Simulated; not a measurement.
# HfB3: a trial structure relaxed

Where does HfB3 go from the start given, Li3N type (P6/mmm, No. 191)?

Program: an electronic-structure code. Level of theory: DFT PBE, scalar-relativistic, plane waves, PAW. These are calculated values, not measurements.

### Step 1. Starting point

Symmetry: P6/mmm, No. 191, hexagonal system. Conventional cell: a = 3.548 Å, b = 3.548 Å, c = 3.744 Å, α = 90.00°, β = 90.00°, γ = 120.00°. Around Hf (site symmetry 6/mmm) lie 8 B at 1.87 to 2.05 Å. Around B (site symmetry 6/mmm) lie 2 Hf at 1.87 Å. Around B (site symmetry -6m2) lie 3 Hf at 2.05 Å and 3 B at 2.05 Å.

Coordinates:

```
Hf B
1.0
     3.54755    0.00000    0.00000
    -1.77378    3.07227    0.00000
     0.00000    0.00000    3.74408
Hf B
1 3
Direct
  0.00000 0.00000 0.00000
  0.00000 0.00000 0.50000
  0.33333 0.66667 0.00000
  0.66667 0.33333 0.00000
```

This is candidate A: Li3N type (P6/mmm, No. 191).

### Step 2. Quick check of gap, pressure and forces (candidate A)

Contents of input.yaml:

```yaml
crystal:
  lattice:
    - [3.5475546573, 0.0, 0.0]
    - [-1.7737773286, 3.0722724546, 0.0]
    - [0.0, 0.0, 3.7440758072]
  atoms:
    - { symbol: Hf, position: [0.0, 0.0, 0.0] }
    - { symbol: B, position: [0.0, 0.0, 0.5] }
    - { symbol: B, position: [0.3333333333, 0.6666666667, 0.0] }
    - { symbol: B, position: [0.6666666667, 0.3333333333, 0.0] }
basis:
  ecutwfc: 420
kpoints:
  mp_grid: { grid: [6, 6, 6] }
hamiltonian:
  xc: pbe
scf:
  occupations: { method: gaussian, width: 0.1 }
  lower_state_search: "off"
output:
  forces: true
  stress: true
  eigenvalues: true
```

Run with:

```sh
$ dft run input.yaml --threads 1 --pin off --max-ram 2560MiB --backend cpu --events-out ev --progress --plain --runs-dir out
```

The program printed (excerpt; [...] marks lines left out):

```text
[...]
SCF converged after 8 iterations
Free energy (F): -16178.150465 eV
[...]
E sigma→0 (E₀):  -16178.143453 eV
Entropy (-TS):   -0.014023 eV (-3.506 meV/atom)
Fermi energy:    15.431615 eV
[...]
--- Forces (eV/Å), atoms counted from 1 ---
  atom   1  Hf    -0.00000000     0.00000000     0.00000000
  atom   2  B      0.00000000     0.00000000     0.00000000
  atom   3  B      0.00000000     0.00000000     0.00000000
  atom   4  B     -0.00000000    -0.00000000     0.00000000
[...]
--- Stress (GPa, compression-positive) ---
       70.493773       0.000000       0.000000
       -0.000000      70.493773       0.000000
        0.000000       0.000000      87.532375
  P = ⅓ Tr σ = 76.1733 GPa (761.733 kbar)
--- Band table (eV; the first three rows and the last of 28) ---
  k-point 0: bands = ["-44.9324", "-14.3547", "-14.2138", "-14.2138", "3.1329", "4.8546", "4.9084", "4.9930", "4.9930", "5.0080", "5.0389", "5.0389", "8.5218", "8.9836", "8.9836", "13.3376", "16.7715", "17.6081", "17.6081", "18.3960", "18.3960", "20.8422"]
[...]
```

Wall time 1.8 s (1 thread of Intel Xeon Platinum 8375C at 2.90GHz (Ice Lake), shared host); peak memory 0.36 GiB.

Read-out: pressure 76.2 GPa, largest force 0.00 eV/Å, gap on this mesh none (metal). With stress or forces this large, a rough relaxation on a coarse mesh goes ahead of the careful one.

### Step 3. Coarse relaxation (candidate A)

input.yaml, as its differences from that of step 2:

```diff
@@ -13,3 +13,3 @@
 kpoints:
-  mp_grid: { grid: [6, 6, 6] }
+  mp_grid: { grid: [6, 6, 4] }
 hamiltonian:
@@ -23 +23,6 @@
   eigenvalues: true
+relax:
+  adjacent_minimum: "off"
+  f_tol: 0.04
+  max_steps: 70
+  cell: { stress_tol: 0.4 }
```

Run with:

```sh
$ dft run input.yaml --threads 1 --pin off --max-ram 2560MiB --backend cpu --events-out ev --progress --plain --runs-dir out
```

The program printed:

```text
Warning: RAYON_NUM_THREADS=1 ignored (pool sized by the plan → 1); use --threads N
Engine: dft, x86_64-unknown-linux-gnu
Pseudopotentials: kind: paw
Pseudopotential: Hf, paw, valence charge 26, recommended cutoff 420 eV (normal), Hf.paw
Pseudopotential: B, paw, valence charge 3, recommended cutoff 420 eV (normal), B.paw
Functional definition: PBE
  parameter kappa = 0.804
  parameter beta = 0.06672455060314922
  exchange = pbe_x(kappa = kappa, mu = beta*pi^2/3)
  correlation = pbe_c(beta = beta)
Crystal: 4 atoms, lattice volume = 40.807 Å³
Basis set: ecut = 420 eV, 787 PW (Γ), exchange–correlation on 48×48×54 points (8 copies of the dense FFT grid, shifted against one another)
Bands: 22, of which v1, the nominal top of the filled ones, is band 18 counted from 1 (17 counted from 0)
Symmetry: 24 space group operations
Space group: P6/mmm (ITA 191), of the structure as read, at distance tolerance 3.4e-5 Å
k-points: 21 of 144
Non-local potential: Hf, projectors of the file, l = 0: 3, l = 1: 2, l = 2: 2, l = 3: 3
Non-local potential: B, projectors of the file, l = 0: 2, l = 1: 2, l = 2: 1
PAW form: soft (Blöchl's): semilocal exchange-correlation on the pseudo side does not see the compensation charge
PAW one-centre angular grid: Hf, 590 points (default); XC on 64 Gauss nodes
PAW one-centre angular grid: B, 110 points (default); XC on 64 Gauss nodes
Initial density: superposition of atomic densities (neutral atoms: chi_scale 0, normalization atom), corrected by the library's trained network
Initial wavefunctions: pseudopotential atomic-orbital guess
Functional: x = pbe(κ = 0.804, μ = 0.2195149727645171), c = pbe(β = 0.06672455060314922)
SCF iter   1: F=—  HF=-16178.179283 eV  |F-HF|=—  |Δ(HF+E_count)|=         —  Δρ=1.86e-2  dr2=1.35e-1  ethr=1.77e-3  ⟨swp⟩=5.3  Hψ=1905  notcnv=0
preconditioner: auto → Kerker (q_TF=auto, 2.659 Å⁻¹)  [metal: Δε(μ)=0.071 eV  Ē_g=14.358 eV  σ=0.100 eV  W_gap=0.38  n_scr=20 (ndim 8)  ℏωp=33.4 eV  f_vac=0.000  D(μ)=4.12/eV (n_scr^D=58)]
SCF iter   2: F=—  HF=-16178.148917 eV  |F-HF|=—  |Δ(HF+E_count)|=   3.04e-2  Δρ=8.94e-3  dr2=1.77e-2  ethr=3.85e-4  ⟨swp⟩=2.7  Hψ=921  notcnv=0  defer=3
SCF iter   3: F=—  HF=-16178.151628 eV  |F-HF|=—  |Δ(HF+E_count)|=   2.71e-3  Δρ=4.58e-3  dr2=4.58e-3  ethr=5.07e-5  ⟨swp⟩=2.0  Hψ=702  notcnv=0  defer=3
SCF iter   4: F=—  HF=-16178.150505 eV  |F-HF|=—  |Δ(HF+E_count)|=   1.12e-3  Δρ=1.73e-3  dr2=9.31e-4  ethr=1.31e-5  ⟨swp⟩=2.1  Hψ=802  notcnv=0  defer=3
SCF iter   5: F=—  HF=-16178.150378 eV  |F-HF|=—  |Δ(HF+E_count)|=   1.26e-4  Δρ=3.68e-4  dr2=3.60e-5  ethr=2.66e-6  ⟨swp⟩=2.4  Hψ=780  notcnv=0  defer=3
SCF iter   6: F=—  HF=-16178.150375 eV  |F-HF|=—  |Δ(HF+E_count)|=   3.04e-6  Δρ=1.58e-4  dr2=1.45e-5  ethr=1.03e-7  ⟨swp⟩=2.5  Hψ=832  notcnv=0  defer=3
SCF iter   7: F=—  HF=-16178.150375 eV  |F-HF|=—  |Δ(HF+E_count)|=   6.63e-7  Δρ=1.97e-5  dr2=1.85e-7  ethr=4.13e-8  ⟨swp⟩=2.3  Hψ=735  notcnv=0  defer=3
SCF iter   8: F=-16178.150375 eV  HF=-16178.150375 eV  |F-HF|=4.09e-8  |Δ(HF+E_count)|=   5.00e-8  Δρ=1.17e-5  dr2=8.09e-8  ethr=2.86e-10  ⟨swp⟩=6.4  Hψ=2074  notcnv=0
SCF 1 converged in 8 iterations: F = -16178.150375 eV  dr2 = 8.09e-8
relax step   1: F+E_penalty+E_count = -16178.15037475 eV  Δ(F+E_penalty+E_count) = +0.000e0 eV  max|allowed force component| = 1.249e-16 eV/Å  Δτ_max = 0.0000 Å  P = +73.531 GPa  Ω = 40.807 Å³  (8 SCF iters, dr2 threshold 1.00e-7 eV, accepted)
Crystal: 4 atoms, lattice volume = 46.503 Å³
Basis set: ecut = 420 eV, 901 PW (Γ), exchange–correlation on 48×48×54 points (8 copies of the dense FFT grid, shifted against one another)
Initial density: handed on by an earlier stage of this run
Initial wavefunctions: those handed on with the density
iter 1 solved again at ethr=1.14e-3 eV; its pass at ethr=3.10e-3 eV (dr2=3.99e-1 eV) is discarded
SCF iter   1: F=—  HF=-16180.194068 eV  |F-HF|=—  |Δ(HF+E_count)|=         —  Δρ=1.95e-2  dr2=4.00e-1  ethr=1.14e-3  ⟨swp⟩=1.0  Hψ=2894  notcnv=0
preconditioner: auto → LDOS  [metal: Δε(μ)=0.039 eV  Ē_g=14.033 eV  σ=0.100 eV  W_gap=0.22  n_scr=20 (ndim 8)  ℏωp=31.3 eV  f_vac=0.034  D(μ)=3.07/eV (n_scr^D=28)  β→1.0]
SCF iter   2: F=—  HF=-16180.119924 eV  |F-HF|=—  |Δ(HF+E_count)|=   7.41e-2  Δρ=1.03e-2  dr2=3.94e-2  ethr=1.14e-3  ⟨swp⟩=2.1  Hψ=926  notcnv=0
SCF iter   3: F=—  HF=-16180.126931 eV  |F-HF|=—  |Δ(HF+E_count)|=   7.01e-3  Δρ=7.46e-3  dr2=1.73e-2  ethr=1.12e-4  ⟨swp⟩=3.0  Hψ=1168  notcnv=0  defer=1
SCF iter   4: F=—  HF=-16180.102587 eV  |F-HF|=—  |Δ(HF+E_count)|=   2.43e-2  Δρ=1.29e-3  dr2=1.22e-3  ethr=4.93e-5  ⟨swp⟩=2.0  Hψ=928  notcnv=0
SCF iter   5: F=—  HF=-16180.102380 eV  |F-HF|=—  |Δ(HF+E_count)|=   2.06e-4  Δρ=5.44e-4  dr2=2.21e-4  ethr=3.48e-6  ⟨swp⟩=2.0  Hψ=748  notcnv=0  defer=1
SCF iter   6: F=—  HF=-16180.102358 eV  |F-HF|=—  |Δ(HF+E_count)|=   2.20e-5  Δρ=2.74e-4  dr2=4.46e-5  ethr=6.31e-7  ⟨swp⟩=2.4  Hψ=755  notcnv=0  defer=1
SCF iter   7: F=—  HF=-16180.102350 eV  |F-HF|=—  |Δ(HF+E_count)|=   8.35e-6  Δρ=1.35e-4  dr2=1.12e-5  ethr=1.27e-7  ⟨swp⟩=2.8  Hψ=777  notcnv=0  defer=1
SCF iter   8: F=-16180.102347 eV  HF=-16180.102347 eV  |F-HF|=2.57e-7  |Δ(HF+E_count)|=   2.56e-6  Δρ=2.15e-5  dr2=2.56e-7  ethr=1.14e-9  ⟨swp⟩=5.6  Hψ=2593  notcnv=0
SCF 2 converged in 8 iterations: F = -16180.102347 eV  dr2 = 2.56e-7
relax step   2: F+E_penalty+E_count = -16180.10234704 eV  Δ(F+E_penalty+E_count) = -1.952e0 eV  max|allowed force component| = 3.701e-17 eV/Å  Δτ_max = 0.0000 Å  P = +39.216 GPa  Ω = 46.503 Å³  energy of the carried Pulay correction = -6.984e-3 eV  (8 SCF iters, dr2 threshold 4.00e-7 eV, accepted)
Crystal: 4 atoms, lattice volume = 51.643 Å³
Basis set: ecut = 420 eV, 1009 PW (Γ), exchange–correlation on 48×48×54 points (8 copies of the dense FFT grid, shifted against one another)
iter 1 solved again at ethr=2.49e-4 eV; its pass at ethr=3.10e-3 eV (dr2=8.71e-2 eV) is discarded
SCF iter   1: F=—  HF=-16181.089214 eV  |F-HF|=—  |Δ(HF+E_count)|=         —  Δρ=9.70e-3  dr2=8.80e-2  ethr=2.49e-4  ⟨swp⟩=2.0  Hψ=2882  notcnv=0
preconditioner: auto → LDOS  [metal: Δε(μ)=0.014 eV  Ē_g=13.709 eV  σ=0.100 eV  W_gap=0.08  n_scr=20 (ndim 8)  ℏωp=29.7 eV  f_vac=0.042  D(μ)=7.50/eV (n_scr^D=120)  β→1.0]
SCF iter   2: F=—  HF=-16181.069623 eV  |F-HF|=—  |Δ(HF+E_count)|=   1.96e-2  Δρ=5.58e-3  dr2=1.83e-2  ethr=2.49e-4  ⟨swp⟩=2.0  Hψ=924  notcnv=0
SCF iter   3: F=—  HF=-16181.072086 eV  |F-HF|=—  |Δ(HF+E_count)|=   2.46e-3  Δρ=3.99e-3  dr2=4.81e-3  ethr=5.23e-5  ⟨swp⟩=3.1  Hψ=950  notcnv=0
SCF iter   4: F=—  HF=-16181.065822 eV  |F-HF|=—  |Δ(HF+E_count)|=   6.26e-3  Δρ=1.54e-3  dr2=1.92e-3  ethr=1.37e-5  ⟨swp⟩=3.0  Hψ=998  notcnv=0  defer=1
SCF iter   5: F=—  HF=-16181.065703 eV  |F-HF|=—  |Δ(HF+E_count)|=   1.19e-4  Δρ=8.64e-4  dr2=5.86e-4  ethr=5.50e-6  ⟨swp⟩=2.7  Hψ=807  notcnv=0  defer=1
SCF iter   6: F=—  HF=-16181.065568 eV  |F-HF|=—  |Δ(HF+E_count)|=   1.35e-4  Δρ=4.29e-4  dr2=1.26e-4  ethr=1.67e-6  ⟨swp⟩=3.0  Hψ=797  notcnv=0  defer=1
SCF iter   7: F=—  HF=-16181.065567 eV  |F-HF|=—  |Δ(HF+E_count)|=   1.28e-6  Δρ=1.65e-4  dr2=1.81e-5  ethr=3.59e-7  ⟨swp⟩=2.4  Hψ=680  notcnv=0  defer=1
SCF iter   8: F=—  HF=-16181.065565 eV  |F-HF|=—  |Δ(HF+E_count)|=   1.94e-6  Δρ=4.75e-5  dr2=2.53e-6  ethr=5.18e-8  ⟨swp⟩=2.0  Hψ=727  notcnv=0  defer=1
SCF iter   9: F=-16181.065565 eV  HF=-16181.065565 eV  |F-HF|=8.58e-8  |Δ(HF+E_count)|=   1.75e-7  Δρ=1.10e-5  dr2=1.14e-7  ethr=1.14e-9  ⟨swp⟩=3.9  Hψ=1999  notcnv=0
SCF 3 converged in 9 iterations: F = -16181.065565 eV  dr2 = 1.14e-7
relax step   3: F+E_penalty+E_count = -16181.06556472 eV  Δ(F+E_penalty+E_count) = -9.632e-1 eV  max|allowed force component| = 1.735e-16 eV/Å  Δτ_max = 0.0000 Å  P = +20.669 GPa  Ω = 51.643 Å³  energy of the carried Pulay correction = -1.255e-2 eV  (9 SCF iters, dr2 threshold 4.00e-7 eV, accepted)
[... 14 lines left out ...]
relax step   4: F+E_penalty+E_count = -16181.58026197 eV  Δ(F+E_penalty+E_count) = -5.147e-1 eV  max|allowed force component| = 1.018e-16 eV/Å  Δτ_max = 0.0000 Å  P = +11.544 GPa  Ω = 56.392 Å³  energy of the carried Pulay correction = -1.717e-2 eV  (9 SCF iters, dr2 threshold 4.00e-7 eV, accepted)
[... 13 lines left out ...]
relax step   5: F+E_penalty+E_count = -16181.82839050 eV  Δ(F+E_penalty+E_count) = -2.481e-1 eV  max|allowed force component| = 9.252e-17 eV/Å  Δτ_max = 0.0000 Å  P = +4.058 GPa  Ω = 60.355 Å³  energy of the carried Pulay correction = -2.070e-2 eV  (8 SCF iters, dr2 threshold 4.00e-7 eV, accepted)
[... 13 lines left out ...]
relax step   6: F+E_penalty+E_count = -16181.87166296 eV  Δ(F+E_penalty+E_count) = -4.327e-2 eV  max|allowed force component| = 1.434e-16 eV/Å  Δτ_max = 0.0000 Å  P = +0.021 GPa  Ω = 62.807 Å³  energy of the carried Pulay correction = -2.274e-2 eV  (8 SCF iters, dr2 threshold 4.00e-7 eV, accepted)
[... 13 lines left out ...]
relax step   7: F+E_penalty+E_count = -16182.01367729 eV  Δ(F+E_penalty+E_count) = -1.420e-1 eV  max|allowed force component| = 3.238e-17 eV/Å  Δτ_max = 0.0000 Å  P = +2.407 GPa  Ω = 62.807 Å³  stress off target by 3.96e0 GPa  SCF on the basis re-selected at this cell (its energy is not comparable with the rows above)  (8 SCF iters)
[... 13 lines left out ...]
relax step   8: F+E_penalty+E_count = -16182.03056888 eV  Δ(F+E_penalty+E_count) = -1.689e-2 eV  max|allowed force component| = 3.146e-16 eV/Å  Δτ_max = 0.0000 Å  P = +0.678 GPa  Ω = 64.274 Å³  energy of the carried Pulay correction = -1.049e-3 eV  (7 SCF iters, dr2 threshold 4.00e-7 eV, accepted)
[... 11 lines left out ...]
relax step   9: F+E_penalty+E_count = -16182.03162885 eV  Δ(F+E_penalty+E_count) = -1.060e-3 eV  max|allowed force component| = 4.811e-16 eV/Å  Δτ_max = 0.0000 Å  P = -0.193 GPa  Ω = 65.089 Å³  energy of the carried Pulay correction = -1.694e-3 eV  (7 SCF iters, dr2 threshold 4.00e-7 eV, accepted)
iter 1 solved again at ethr=9.33e-8 eV; its pass at ethr=3.10e-3 eV (dr2=3.26e-5 eV) is discarded
SCF iter   1: F=—  HF=-16182.033292 eV  |F-HF|=—  |Δ(HF+E_count)|=         —  Δρ=6.66e-5  dr2=6.75e-7  ethr=9.33e-8  ⟨swp⟩=3.6  Hψ=3207  notcnv=0
preconditioner: auto → LDOS  [metal: Δε(μ)=0.020 eV  Ē_g=9.343 eV  σ=0.100 eV  W_gap=0.11  n_scr=20 (ndim 8)  ℏωp=23.9 eV  f_vac=0.057  D(μ)=6.32/eV (n_scr^D=84)  β→1.0]
SCF iter   2: F=—  HF=-16182.033293 eV  |F-HF|=—  |Δ(HF+E_count)|=   1.25e-6  Δρ=3.99e-5  dr2=6.58e-7  ethr=1.93e-9  ⟨swp⟩=3.0  Hψ=971  notcnv=0
SCF iter   3: F=—  HF=-16182.033292 eV  |F-HF|=—  |Δ(HF+E_count)|=   1.28e-6  Δρ=7.49e-6  dr2=4.77e-8  ethr=1.88e-9  ⟨swp⟩=2.6  Hψ=883  notcnv=0
SCF iter   4: F=—  HF=-16182.033292 eV  |F-HF|=—  |Δ(HF+E_count)|=   1.84e-8  Δρ=3.23e-6  dr2=1.09e-8  ethr=1.36e-10  ⟨swp⟩=2.1  Hψ=830  notcnv=0
SCF iter   5: F=—  HF=-16182.033292 eV  |F-HF|=—  |Δ(HF+E_count)|=   1.90e-9  Δρ=1.93e-6  dr2=3.52e-9  ethr=3.13e-11  ⟨swp⟩=2.3  Hψ=597  notcnv=0
SCF iter   6: F=-16182.033292 eV  HF=-16182.033292 eV  |F-HF|=2.82e-10  |Δ(HF+E_count)|=  8.24e-10  Δρ=5.17e-7  dr2=3.02e-10  ethr=7.31e-12  ⟨swp⟩=4.1  Hψ=1613  notcnv=0
SCF 10 converged in 6 iterations: F = -16182.033292 eV  dr2 = 3.02e-10
relax step  10: F+E_penalty+E_count = -16182.03329178 eV  Δ(F+E_penalty+E_count) = -1.663e-3 eV  max|allowed force component| = 3.978e-16 eV/Å  Δτ_max = 0.0000 Å  P = -0.198 GPa  Ω = 65.089 Å³  stress off target by 3.52e-1 GPa  SCF on the basis re-selected at this cell (its energy is not comparable with the rows above)  (6 SCF iters)
basis re-selected at this cell: Δ(F+E_penalty+E_count) = -1.663e-3 eV, ΔP = -0.004 GPa vs the last step (what re-selecting the basis moved, of the pressure what is left beyond the Pulay correction that the steps carried, after the strain that the cell walked since its last selection, with what the two solves' SCF thresholds leave and, on support functions, any second-order correction that the steps lacked; it is no measure of the basis error at this ecutwfc). This SCF's stress stands 3.52e-1 GPa from its target on what of the cell is left free (relax.cell.stress_tol is 4.00e-1 GPa) and its largest allowed force component is 3.98e-16 eV/Å (relax.f_tol is 4.00e-2 eV/Å): within both
SCF converged after 6 iterations
Free energy (F): -16182.033292 eV
Harris-Foulkes:  -16182.033292 eV  (|F-HF|=2.82e-10)
Internal energy: -16182.001702 eV  (E = F + TS)
E sigma→0 (E₀):  -16182.017497 eV
Entropy (-TS):   -0.031590 eV (-7.897 meV/atom)
Fermi energy:    8.554497 eV
--- Per-component energies (eV) ---
  E_band       = -210.941363
  E_kinetic    = 549.661366
  E_local      = -7744.828063  (includes V_loc(G=0)·N_el)
  E_nonlocal   = -1201.580336
  E_hartree    = 3574.376184
  E_xc         = -389.525212
  E_vxc        = -371.397802  (∫ρ·V_xc dr)
  E_paw        = -7165.714045  (= ΣΔE_a)
  E_vpaw       = 1408.449682  (= ΣTr[D̂ρ^β])
  E_aug_tail   = -0.000007  (compensation charges beyond the density's cutoff)
  E_ewald      = -3804.391590
  E_smearing   = -0.031590  (= −TS)
  E_closure    = 0.000000  (closes the sum)
  Σ components = -16182.033292   (vs F -16182.033292, Δ=0.00e0)
--- Forces (eV/Å), atoms counted from 1 ---
  atom   1  Hf     0.00000000     0.00000000     0.00000000
  atom   2  B      0.00000000     0.00000000     0.00000000
  atom   3  B      0.00000000     0.00000000     0.00000000
  atom   4  B      0.00000000    -0.00000000     0.00000000
  max |Σ_I F_I| component: 3.70e-17 eV/Å
--- Stress (GPa, compression-positive) ---
       -0.120272      -0.000000       0.000000
       -0.000000      -0.120272       0.000000
        0.000000       0.000000      -0.352305
  P = ⅓ Tr σ = -0.1976 GPa (-1.976 kbar)
--- Band table (eV; the first three rows and the last of 21) ---
  k-point 0: bands = ["-52.5069", "-21.4352", "-21.4352", "-21.1390", "-2.6082", "-2.5510", "-2.5095", "-2.5095", "-2.4695", "-2.4695", "-2.4673", "-1.8073", "2.7095", "4.1265", "4.1265", "6.2555", "8.0670", "10.3643", "10.3643", "11.2737", "11.2737", "11.5645"]
  k-point 1: bands = ["-52.5069", "-21.4349", "-21.4349", "-21.1405", "-2.6081", "-2.5510", "-2.5096", "-2.5096", "-2.4687", "-2.4683", "-2.4683", "-1.6772", "2.6712", "4.1405", "4.1405", "6.2972", "8.1065", "9.4768", "9.4768", "9.9123", "12.2278", "12.2278"]
  k-point 2: bands = ["-52.5069", "-21.4346", "-21.4346", "-21.1419", "-2.6081", "-2.5510", "-2.5098", "-2.5098", "-2.4698", "-2.4671", "-2.4671", "-1.5379", "2.6099", "4.1544", "4.1544", "6.4977", "8.1475", "8.6634", "9.0308", "9.0308", "12.3916", "12.5420"]
  k-point 20: bands = ["-52.5048", "-21.5096", "-21.5096", "-21.1301", "-2.5853", "-2.5777", "-2.5094", "-2.5094", "-2.4818", "-2.4818", "-2.4624", "1.9499", "1.9499", "3.7110", "4.1782", "5.9380", "5.9380", "6.7606", "9.3276", "9.3276", "11.9757", "11.9757"]
--- Relaxed structure (8 steps of the walk, 8 accepted, 2 SCFs on fresh bases) ---
  F+E_penalty+E_count = -16182.03329178 eV   max|allowed force component| = 3.978e-16 eV/Å   (the final SCF, on the basis selected at the relaxed cell)
  cell:  # Å, volume = 65.0891 Å³
    - [3.997102991489412, -3.252568618276037e-11, 0.0]
    - [-1.998551495716538, 3.4615927321888686, 0.0]
    - [0.0, 0.0, 4.7042161286667445]
  atoms:
    - { symbol: Hf, position: [-2.0293078536508568e-36, -1.7630851588426308e-35, 0.0] }
    - { symbol: B, position: [9.834431406606307e-35, 1.4692376323765114e-34, 0.49999999999999994] }
    - { symbol: B, position: [0.3333333333333333, 0.6666666666666666, 0.0] }
    - { symbol: B, position: [0.6666666666666667, 0.33333333333333326, 0.0] }
```

It took 16 s on 1 thread of Intel Xeon Platinum 8375C at 2.90GHz (Ice Lake), shared host; peak memory 0.4 GiB.

Step by step:

```csv
step,energy from step 1 (eV/cell),largest force component (eV/Å),pressure (GPa),volume (Å³)
1,0.0000,0.0000,73.53,40.81
2,-1.9520,0.0000,39.22,46.50
3,-2.9152,0.0000,20.67,51.64
4,-3.4299,0.0000,11.54,56.39
5,-3.6780,0.0000,4.06,60.35
6,-3.7213,0.0000,0.02,62.81
7,-3.8633,0.0000,2.41,62.81
8,-3.8802,0.0000,0.68,64.27
9,-3.8813,0.0000,-0.19,65.09
10,-3.8829,0.0000,-0.20,65.09
```

Step 1 is the start. Steps 7, 10 each repeat the geometry before them on a plane-wave basis chosen anew, so the energy can jump there without any move.

|  | before | after | change |
| --- | --- | --- | --- |
| a (Å) | 3.548 | 3.997 | +12.7 % |
| b (Å) | 3.548 | 3.997 | +12.7 % |
| c (Å) | 3.744 | 4.704 | +25.6 % |
| volume (Å³/atom) | 10.20 | 16.27 | +59.5 % |
| shortest distance (Å) | 1.872 | 2.308 | +23.3 % |
| space group (0.01 Å) | P6/mmm | P6/mmm | same |

Forces and stress were held to the start's 24 operations: a distortion of lower symmetry was not tested.

(Continued in part 2 of 3.)
